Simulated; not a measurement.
# H₂ on a two-dimensional sheet of Ge of the honeycomb type: bond length against height over the surface, part 2 of 2

A grid of calculations on H₂ on a two-dimensional sheet of Ge of the honeycomb type (8 atoms of substrate and one adsorbate in a 2 × 2 cell), to see where the energy is lowest and how it rises around there.

DFT PBE+D3(BJ), scalar-relativistic, plane waves, PAW. Earlier steps stand in the parts before.

**7. Point (2.235 Å, 1.73 Å)**

The input, input.yaml:

```yaml
crystal:
  lattice:
    - [8.045379068, 0.0, 0.0]
    - [-4.022689534, 6.967502656, 0.0]
    - [0.0, 0.0, 18.6842610241]
  atoms:
    - { symbol: Ge, position: [0.1666666667, 0.3333333333, 0.2507062505] }
    - { symbol: Ge, position: [0.1666666667, 0.8333333333, 0.2507062505] }
    - { symbol: Ge, position: [0.6666666667, 0.3333333333, 0.2507062505] }
    - { symbol: Ge, position: [0.6666666667, 0.8333333333, 0.2507062505] }
    - { symbol: Ge, position: [0.3333333333, 0.1666666667, 0.2140839284] }
    - { symbol: Ge, position: [0.3333333333, 0.6666666667, 0.2140839284] }
    - { symbol: Ge, position: [0.8333333333, 0.1666666667, 0.2140839284] }
    - { symbol: Ge, position: [0.8333333333, 0.6666666667, 0.2140839284] }
    - { symbol: H, position: [0.6698062738, 0.8301937262, 0.3432975495] }
    - { symbol: H, position: [0.8301937262, 0.6698062738, 0.3432975495] }
basis:
  ecutwfc: 420
kpoints:
  mp_grid: { grid: [6, 6, 1] }
hamiltonian:
  xc: pbe
  pseudopotentials: { kind: paw, paw: { folder: soft_1 } }
  dispersion: d3bj
scf:
  occupations: { method: gaussian, width: 0.1 }
output:
  forces: true
  eigenvalues: true
  write_density: true
  write_potential: true
  elf: true
  volumetric_format: npy
efield:
  axis: 3
  dipole_correction: true
  ramp_width: 0.04
```

Run with:

```console
$ dft run input.yaml --threads 2 --pin off --max-ram 6144MiB --backend cpu --events-out ev --progress --plain --runs-dir out
```

Output:

```text
[... 36 lines left out ...]
SCF 1 converged in 10 iterations: F = -34386.717926 eV  dr2 = 3.59e-8
WARN: The output density's exchange-correlation potential varies sharply where the density is thin. Do not read a vacuum level from v_tot or v_xc, or from such a field of the output density. On a cell that repeats whose density bears no net charge and no dipole along the vacuum's axis use v_es (v_loc + v_h of the components); under efield.dipole_correction with no amplitude use v_es + v_field, which holds any external_charges[].barrier, or the levels of the report's work_function block, which leave it out; under a non-zero efield.amplitude the vacuum is tilted and has no level; on a cell that repeats and bears such a dipole with no correction it is tilted too, and efield.dipole_correction with no amplitude gives each side of its ramp a level where efield: is served; in a cell that repeats whose density bears a net charge (total_charge, or a fill off its count) it is curved and has none; of a slab under crystal.periodic whose density bears no net charge use v_es, which has a level on each side, short of where the two are joined; of another it falls or rises all the way out and has none; of a slab beside external_charges read slab_vacuum_level instead, which it has where they leave it neutral. The grid or the basis barely resolves most such structure, and the values can differ between equally converged runs; as a rule a tighter scf.convergence.dr2_threshold does not remove it. Where the density itself ripples (under the LDA too) a higher basis.ecutwfc lessens it. The files hold the spikes' plane waves up to the density's cutoff. Files: v_tot_of_output_density and the like, and their columns of v_z.tsv (output.write_potential); v_xc_of_output_density and the like, and their columns of v_comp_z.tsv (output.write_potential_components). Measured: with its Gaussian average of σ = 0.25 Å subtracted twice, the exchange-correlation potential is over 0.1 eV at 16 of the grid points where the equally averaged density (valence and model cores) is under 1e-3 e/Å³, and 0.147 eV at the most among them, at an averaged density of 8.9e-4 e/Å³. The input density's (outcome.potential() and, of a run that writes arrays, v_tot and v_xc) is over 0.1 eV, so measured, at 58 points of its own thin density, 0.147 eV at the most. See output.write_potential in the manual, Limitations
SCF converged after 10 iterations
Free energy (F): -34386.717926 eV
Harris-Foulkes:  -34386.717926 eV  (|F-HF|=1.18e-7)
Internal energy: -34386.701501 eV  (E = F + TS)
E sigma→0 (E₀):  -34386.709713 eV
Entropy (-TS):   -0.016426 eV (-1.643 meV/atom)
Fermi energy:    -2.340748 eV
Dipole field:    D = -0.021367 V/Å  (p = -0.123677 e·Å, saw-weighted, corrected)
Work function:   Φ+ = 4.7887 eV   Φ− = 4.3895 eV
Levels:          The Fermi level and band energies are counted from a zero that moves with the ramp; work functions are not
--- Per-component energies (eV) ---
  E_band       = -2385.465298
  E_kinetic    = 756.102818
  E_local      = -68506.323948  (includes V_loc(G=0)·N_el)
  E_nonlocal   = 1730.577890
  E_hartree    = 33238.444289
  E_xc         = -584.273937
  E_vxc        = -533.652177  (∫ρ·V_xc dr)
  E_paw        = -16092.924535  (= ΣΔE_a)
  E_vpaw       = -2307.045192  (= ΣTr[D̂ρ^β])
  E_aug_tail   = -0.001424  (compensation charges beyond the density's cutoff)
  E_efield     = 0.001321  (sawtooth field / dipole correction)
  E_vefield    = -2.015844  (∫n·V_field dr)
  E_ewald      = 15073.029250
  E_disp       = -1.333226  (pairwise vdW)
  E_smearing   = -0.016426  (= −TS)
  E_closure    = 0.000000  (closes the sum)
  Σ components = -34386.717926   (vs F -34386.717926, Δ=0.00e0)
--- Forces (eV/Å), atoms counted from 1 ---
  atom   1  Ge    -0.06470870     0.03735958     0.04795250
  atom   2  Ge     0.43303242     0.09671334     0.11717605
  atom   3  Ge     0.13276000    -0.42337375     0.11717605
  atom   4  Ge    -0.38814012     0.22409280     2.26476400
  atom   5  Ge    -0.04619141     0.02666863    -0.21526570
  atom   6  Ge    -0.45598880    -0.23448545    -0.23435613
  atom   7  Ge    -0.02492404     0.51214061    -0.23435613
  atom   8  Ge     0.35029708    -0.20224411     1.34292695
  atom   9  H     -0.14262531     0.08234476    -1.54923929
  atom  10  H      0.20648447    -0.11921386    -1.65684088
  max |Σ_I F_I| component: 6.26e-5 eV/Å
--- Band table (eV; the first three rows and the last of 13) ---
  k-point 0: bands = ["-27.1458", "-27.1407", "-27.1219", "-27.0644", "-27.0515", "-26.9150", "-26.9063", "-26.8987", "-26.8918", "-26.8673", "-26.8560", "-26.8469", "-26.8398", "-26.8267", "-26.8193", "-26.8026", "-26.7965", "-26.7770", "-26.7719", "-26.7641", "-26.7518", "-26.7288", "-26.7185", "-26.7035", "-26.6996", "-26.6333", "-26.6244", "-26.6167", "-26.5968", "-26.5884", "-26.5877", "-26.5700", "-26.5602", "-26.5580", "-26.5470", "-26.5297", "-26.5252", "-26.5050", "-26.4769", "-26.4597", "-13.7434", "-11.7686", "-11.6954", "-11.6011", "-9.8972", "-9.8245", "-9.7939", "-6.7866", "-4.8305", "-4.4503", "-4.4019", "-4.3936", "-4.3467", "-3.4982", "-2.8280", "-2.8277", "-2.7525", "-2.4755", "-1.7343", "-1.6885", "-1.2883", "-0.7489", "-0.7274", "-0.5959", "0.0651", "1.4586", "1.5163", "1.5194", "2.1197"]
  k-point 1: bands = ["-27.1458", "-27.1409", "-27.1219", "-27.0649", "-27.0519", "-26.9152", "-26.9060", "-26.8997", "-26.8909", "-26.8679", "-26.8559", "-26.8473", "-26.8370", "-26.8261", "-26.8183", "-26.8039", "-26.7956", "-26.7775", "-26.7703", "-26.7647", "-26.7492", "-26.7295", "-26.7198", "-26.7039", "-26.6995", "-26.6336", "-26.6223", "-26.6160", "-26.5973", "-26.5905", "-26.5883", "-26.5704", "-26.5626", "-26.5596", "-26.5482", "-26.5323", "-26.5253", "-26.5035", "-26.4739", "-26.4577", "-13.6684", "-12.0295", "-11.7255", "-11.6894", "-9.7735", "-9.7289", "-9.3774", "-6.7854", "-4.9893", "-4.8059", "-4.7268", "-4.4690", "-4.3082", "-3.6704", "-3.5123", "-2.9853", "-2.4989", "-2.3253", "-1.5440", "-1.4292", "-0.8283", "-0.5848", "-0.2912", "-0.1708", "0.1460", "1.4163", "1.5545", "1.8081", "2.1646"]
  k-point 2: bands = ["-27.1457", "-27.1414", "-27.1221", "-27.0659", "-27.0527", "-26.9154", "-26.9053", "-26.9009", "-26.8897", "-26.8690", "-26.8549", "-26.8478", "-26.8360", "-26.8211", "-26.8157", "-26.8066", "-26.7932", "-26.7784", "-26.7701", "-26.7637", "-26.7447", "-26.7325", "-26.7233", "-26.7035", "-26.6982", "-26.6342", "-26.6175", "-26.6133", "-26.5993", "-26.5937", "-26.5919", "-26.5757", "-26.5661", "-26.5599", "-26.5515", "-26.5371", "-26.5217", "-26.5029", "-26.4684", "-26.4540", "-13.4477", "-12.5603", "-11.7835", "-11.7633", "-9.5761", "-9.5230", "-8.4705", "-6.8657", "-5.5424", "-5.3762", "-5.3424", "-4.6516", "-4.1282", "-4.0986", "-3.6464", "-3.3507", "-2.3669", "-2.1731", "-1.3090", "-1.0955", "-0.4989", "-0.2364", "0.0172", "1.0153", "1.0574", "1.7272", "1.7909", "2.3048", "2.4872"]
  k-point 12: bands = ["-27.1456", "-27.1409", "-27.1231", "-27.0660", "-27.0540", "-26.9160", "-26.9071", "-26.8968", "-26.8928", "-26.8617", "-26.8583", "-26.8519", "-26.8350", "-26.8207", "-26.8137", "-26.8016", "-26.7994", "-26.7681", "-26.7654", "-26.7570", "-26.7502", "-26.7415", "-26.7290", "-26.7005", "-26.7003", "-26.6318", "-26.6249", "-26.6150", "-26.5999", "-26.5926", "-26.5861", "-26.5731", "-26.5706", "-26.5693", "-26.5356", "-26.5335", "-26.5324", "-26.5046", "-26.4682", "-26.4510", "-13.1345", "-13.0063", "-11.8551", "-11.7284", "-9.5329", "-9.3703", "-7.5890", "-7.3253", "-5.9294", "-5.6157", "-5.6117", "-4.9538", "-3.9349", "-3.8163", "-3.7067", "-3.3694", "-3.0044", "-1.8072", "-1.3238", "-0.6096", "-0.5475", "-0.4250", "0.1645", "1.9491", "2.1037", "2.1939", "2.1989", "2.4128", "2.5721"]
```

It took 27 s on 2 threads of Intel Xeon 6975P-C (Granite Rapids), shared host; peak memory 1.6 GiB.

This gives work function 4.79 eV (top face), 4.39 eV (bottom face); dipole along +c -0.124 e·Å per cell.

Plane-averaged electrostatic potential energy of an electron across the slab, counted from the Fermi level:

(z (Å), V (eV)): (0.00, 4.39), (0.30, 4.39), (0.60, 4.38), (0.90, 4.38), (1.20, 4.37), (1.49, 4.34), (1.79, 4.29), (2.09, 4.17), (2.39, 3.91), (2.69, 3.35), (2.99, 2.13), (3.29, -0.49), (3.59, -3.20), (3.89, -5.81), (4.19, -7.91), (4.48, -7.99), (4.78, -6.00), (5.08, -3.32), (5.38, -0.55), (5.68, 2.19), (5.98, 3.35), (6.28, 3.44), (6.58, 3.72), (6.88, 4.35), (7.17, 4.60), (7.47, 4.71), (7.77, 4.75), (8.07, 4.77), (8.37, 4.78), (8.67, 4.79), (8.97, 4.79), (9.27, 4.79), (9.57, 4.79), (9.87, 4.79), (10.16, 4.79), (10.46, 4.79), (10.76, 4.79), (11.06, 4.79), (11.36, 4.79), (11.66, 4.79), (11.96, 4.79), (12.26, 4.79)

Axes a, b and c in the maps are those of this run's conventional cell (a, b, c = 13.935, 8.045, 18.684 Å).

Density in a lattice plane of the grid's cell (edges 13.94 and 18.68 Å, at 0.250 of the third edge), which holds Ge and H.

Ten even steps from '0' (0.00 e/Å³) to '9' (12.05 e/Å³):
```
000000000000000000
000000000000000000
000000000000000000
000000000000000000
000000000000000000
000000000000000000
000000000000000000
000000000000000000
000000000000000000
000000000000000000
000000000000000000
000000000000000000
000000000000000000
000000000000000000
000000099000000099
056000000056000000
000000000000000000
000000000000000000
000000000000000000
000000000000000000
```
Columns run along the first of these edges and rows up along the second, over one cell in 18 and 20 even steps from the bottom left corner. Atoms in the plane (fractional): Ge at (0.92, 0.25), Ge at (0.42, 0.25), Ge at (0.08, 0.21), Ge at (0.58, 0.21), H at (0.42, 0.34), H at (0.58, 0.34).

ELF in the same plane.

Ten even steps from '0' (0.00) to '9' (1.00):
```
000000000000000000
000000000000000000
000000000000000000
000000000000000000
000000000000000000
000000000000000000
000000000000000000
000000000000000000
000000000000000000
000000000000000000
000000030015100000
000000598099600000
200000699199600144
632100366266100555
733300411633300421
622500344722500233
567500000356400011
134100000011000000
000000000000000000
000000000000000000
```
Columns run along the first of these edges and rows up along the second, over one cell in 18 and 20 even steps from the bottom left corner. Atoms in the plane (fractional): Ge at (0.92, 0.25), Ge at (0.42, 0.25), Ge at (0.08, 0.21), Ge at (0.58, 0.21), H at (0.42, 0.34), H at (0.58, 0.34).

Both are smooth fields of the valence electrons: close to the nuclei they are not physical.

Maxima of ELF outside the ion cores: 1.00 at H; 0.78 on the Ge–Ge line, 1.2 Å from Ge; 0.77 beside Ge, off the lines to its neighbours, 1.5 Å from Ge.

**8. The run at (0.919 Å, 3.00 Å)**

Edit input.yaml of step 7 so:

```diff
@@ -14,4 +14,4 @@
     - { symbol: Ge, position: [0.8333333333, 0.6666666667, 0.2140839284] }
-    - { symbol: H, position: [0.6698062738, 0.8301937262, 0.3432975495] }
-    - { symbol: H, position: [0.8301937262, 0.6698062738, 0.3432975495] }
+    - { symbol: H, position: [0.717025488, 0.782974512, 0.4112691968] }
+    - { symbol: H, position: [0.782974512, 0.717025488, 0.4112691968] }
 basis:
@@ -29,6 +29,2 @@
   eigenvalues: true
-  write_density: true
-  write_potential: true
-  elf: true
-  volumetric_format: npy
 efield:
```

Run with:

```console
$ dft run input.yaml --threads 2 --pin off --max-ram 6144MiB --backend cpu --events-out ev --progress --plain --runs-dir out
```

Output, cut to the lines that bear on the results:

```text
Warning: RAYON_NUM_THREADS=2 ignored (pool sized by the plan → 2); use --threads N
[...]
Pseudopotentials: kind: paw
Pseudopotential: Ge, paw, valence charge 14, recommended cutoff 420 eV (normal), <dir>
Pseudopotential: H, paw, valence charge 1, recommended cutoff 420 eV (normal), <dir>
Functional definition: PBE
[...]
Crystal: 10 atoms, lattice volume = 1047.369 Å³
Basis set: ecut = 420 eV, 20493 PW (Γ), exchange–correlation on 108×108×250 points (8 copies of the dense FFT grid, shifted against one another)
Bands: 69, of which v1, the nominal top of the filled ones, is band 57 counted from 1 (56 counted from 0)
Symmetry: 2 space group operations
Space group: Cm (ITA 8), of the structure as read, at distance tolerance 1.0e-4 Å
k-points: 13 of 36 (time reversal used)
[...]
SCF converged after 8 iterations
Free energy (F): -34388.779369 eV
[...]
E sigma→0 (E₀):  -34388.776295 eV
Entropy (-TS):   -0.006147 eV (-0.615 meV/atom)
Fermi energy:    -2.225093 eV
Dipole field:    D = 0.001152 V/Å  (p = 0.006669 e·Å, saw-weighted, corrected)
Work function:   Φ+ = 4.4556 eV   Φ− = 4.4772 eV
Levels:          The Fermi level and band energies are counted from a zero that moves with the ramp; work functions are not
[...]
--- Forces (eV/Å), atoms counted from 1 ---
  atom   1  Ge    -0.00498270     0.00287676     0.01154498
  atom   2  Ge    -0.02636591    -0.01042879     0.00833630
  atom   3  Ge    -0.00415136     0.02804794     0.00833630
  atom   4  Ge    -0.01111374     0.00641652    -0.04602724
  atom   5  Ge     0.00411536    -0.00237600     0.00740433
  atom   6  Ge     0.01221244     0.00134782    -0.00268027
  atom   7  Ge     0.00493897    -0.01125020    -0.00268027
  atom   8  Ge     0.01671408    -0.00964988    -0.04264353
[...]
--- Band table (eV; the first three rows and the last of 13) ---
[...]
```

It took 18 s on 2 threads of Intel Xeon 6975P-C (Granite Rapids), shared host; peak memory 1.6 GiB.

Read from this run: work function 4.46 eV (top face), 4.48 eV (bottom face); gap on the mesh 0.03 eV, too small against the smearing to count; dipole along +c 0.007 e·Å per cell.

**9. The run at (1.495 Å, 2.05 Å)**

Edit input.yaml of step 8 so:

```diff
@@ -14,4 +14,4 @@
     - { symbol: Ge, position: [0.8333333333, 0.6666666667, 0.2140839284] }
-    - { symbol: H, position: [0.717025488, 0.782974512, 0.4112691968] }
-    - { symbol: H, position: [0.782974512, 0.717025488, 0.4112691968] }
+    - { symbol: H, position: [0.6963581116, 0.8036418884, 0.3604242638] }
+    - { symbol: H, position: [0.8036418884, 0.6963581116, 0.3604242638] }
 basis:
```

Run with:

```console
$ dft run input.yaml --threads 2 --pin off --max-ram 6144MiB --backend cpu --events-out ev --progress --plain --runs-dir out
```

Output, cut to the lines that bear on the results:

```text
Warning: RAYON_NUM_THREADS=2 ignored (pool sized by the plan → 2); use --threads N
[...]
Pseudopotentials: kind: paw
Pseudopotential: Ge, paw, valence charge 14, recommended cutoff 420 eV (normal), <dir>
Pseudopotential: H, paw, valence charge 1, recommended cutoff 420 eV (normal), <dir>
Functional definition: PBE
[...]
Crystal: 10 atoms, lattice volume = 1047.369 Å³
Basis set: ecut = 420 eV, 20493 PW (Γ), exchange–correlation on 108×108×250 points (8 copies of the dense FFT grid, shifted against one another)
Bands: 69, of which v1, the nominal top of the filled ones, is band 57 counted from 1 (56 counted from 0)
Symmetry: 2 space group operations
Space group: Cm (ITA 8), of the structure as read, at distance tolerance 1.0e-4 Å
k-points: 13 of 36 (time reversal used)
[...]
SCF converged after 10 iterations
Free energy (F): -34386.421876 eV
[...]
E sigma→0 (E₀):  -34386.417102 eV
Entropy (-TS):   -0.009547 eV (-0.955 meV/atom)
Fermi energy:    -2.436755 eV
Dipole field:    D = -0.014281 V/Å  (p = -0.082659 e·Å, saw-weighted, corrected)
Work function:   Φ+ = 4.8442 eV   Φ− = 4.5773 eV
Levels:          The Fermi level and band energies are counted from a zero that moves with the ramp; work functions are not
[...]
--- Forces (eV/Å), atoms counted from 1 ---
  atom   1  Ge    -0.03496249     0.02018561     0.04340774
  atom   2  Ge    -0.15609098    -0.11810010     0.04181956
  atom   3  Ge     0.02423219     0.19422881     0.04181956
  atom   4  Ge    -0.06002001     0.03465257     0.58777795
  atom   5  Ge    -0.02340814     0.01351469     0.01535829
  atom   6  Ge    -0.02248094    -0.05392939    -0.07378309
  atom   7  Ge     0.03546375     0.04643376    -0.07378309
  atom   8  Ge     0.35081070    -0.20254065    -0.28395978
[...]
--- Band table (eV; the first three rows and the last of 13) ---
[...]
```

Run time: 20 s. Hardware: 2 threads of Intel Xeon 6975P-C (Granite Rapids), shared host; peak memory 1.5 GiB.

Read from this run: work function 4.84 eV (top face), 4.58 eV (bottom face); gap on the mesh 0.13 eV, too small against the smearing to count; dipole along +c -0.083 e·Å per cell.

**10. Grid point (2.650 Å, 1.73 Å)**

Edit input.yaml of step 9 so:

```diff
@@ -14,4 +14,4 @@
     - { symbol: Ge, position: [0.8333333333, 0.6666666667, 0.2140839284] }
-    - { symbol: H, position: [0.6963581116, 0.8036418884, 0.3604242638] }
-    - { symbol: H, position: [0.8036418884, 0.6963581116, 0.3604242638] }
+    - { symbol: H, position: [0.6549157162, 0.8450842838, 0.3432975495] }
+    - { symbol: H, position: [0.8450842838, 0.6549157162, 0.3432975495] }
 basis:
```

Run with:

```console
$ dft run input.yaml --threads 2 --pin off --max-ram 6144MiB --backend cpu --events-out ev --progress --plain --runs-dir out
```

Output, cut to the lines that bear on the results:

```text
[...]
SCF converged after 10 iterations
Free energy (F): -34386.746626 eV
[...]
E sigma→0 (E₀):  -34386.739278 eV
Entropy (-TS):   -0.014697 eV (-1.470 meV/atom)
Fermi energy:    -2.283211 eV
Dipole field:    D = -0.022423 V/Å  (p = -0.129784 e·Å, saw-weighted, corrected)
Work function:   Φ+ = 4.7393 eV   Φ− = 4.3204 eV
Levels:          The Fermi level and band energies are counted from a zero that moves with the ramp; work functions are not
[...]
--- Forces (eV/Å), atoms counted from 1 ---
  atom   1  Ge    -0.07064536     0.04078712     0.04012696
  atom   2  Ge     0.51812205     0.14019371     0.15545537
  atom   3  Ge     0.13764971    -0.51880371     0.15545537
  atom   4  Ge    -0.63453466     0.36634876     2.28546475
  atom   5  Ge    -0.07438941     0.04294875    -0.24560075
  atom   6  Ge    -0.48913087    -0.26887729    -0.28181314
  atom   7  Ge    -0.01171087     0.55803840    -0.28181314
  atom   8  Ge     0.35046672    -0.20234206     1.47721630
[...]
--- Band table (eV; the first three rows and the last of 13) ---
[...]
```

It took 20 s on 2 threads of Intel Xeon 6975P-C (Granite Rapids), shared host; peak memory 1.6 GiB.

From the log: work function 4.74 eV (top face), 4.32 eV (bottom face); dipole along +c -0.130 e·Å per cell.

**11. The map**

39 points were computed, and 33 have no value (skipped by design, atoms too close, or no result). Energies in eV, from the lowest computed point:

```csv
"height of the H2 axis above the plane of Ge1 (Å) ↓, distance H9-H10 (Å) →",0.650,0.750,0.919,1.181,1.495,1.849,2.235,2.650
3.60,0.22,0.00,0.33,1.46,–,–,–,–
3.00,0.23,0.01,0.33,1.45,–,–,–,–
2.60,0.30,0.08,0.39,1.48,–,–,–,–
2.05,0.67,0.45,0.72,1.68,2.69,–,–,–
1.73,1.23,0.99,1.21,1.95,2.44,2.49,2.39,2.37
1.41,2.26,1.96,1.99,2.18,2.14,1.97,1.84,1.79
1.09,4.02,3.64,3.51,3.62,3.89,–,–,–
0.77,7.59,–,–,–,–,–,–,–
0.45,–,–,–,–,–,–,–,–
```

Geometry at the lowest point:

```xyz
10
Lattice="8.045 0.000 0.000 -4.023 6.968 0.000 0.000 0.000 18.684" Properties=species:S:1:pos:R:3 pbc="T T T"
Ge    0.000    2.322    4.684
Ge   -2.011    5.806    4.684
Ge    4.023    2.322    4.684
Ge    2.011    5.806    4.684
Ge    2.011    1.161    4.000
Ge    0.000    4.645    4.000
Ge    6.034    1.161    4.000
Ge    4.023    4.645    4.000
H     2.692    5.413    8.284
H     3.342    5.038    8.284
```

**12. Results**

The summary covers parts 1 to 2.

```
                                            quantity                                        value
                                        lowest point                            (0.750 Å, 3.60 Å)
highest computed point (blank points may lie higher)  (0.650 Å, 0.77 Å), 7.59 eV above the lowest
                                 time for all points             13 min on 2 threads, shared host
```

In words: The lowest computed point is at (0.750 Å, 3.60 Å). It lies at the edge of the scanned range, so the true minimum may lie outside. The highest computed point, (0.650 Å, 0.77 Å), lies 7.59 eV above the lowest. The gap on the mesh closes on part of the grid. The runs have no spin polarisation; an open-shell atom or a torn bond's fragment regains its moment more than about 2.3 Å from its partners, so points where that holds lie too high, by up to some tenths of an eV; an intact closed-shell molecule is not affected.
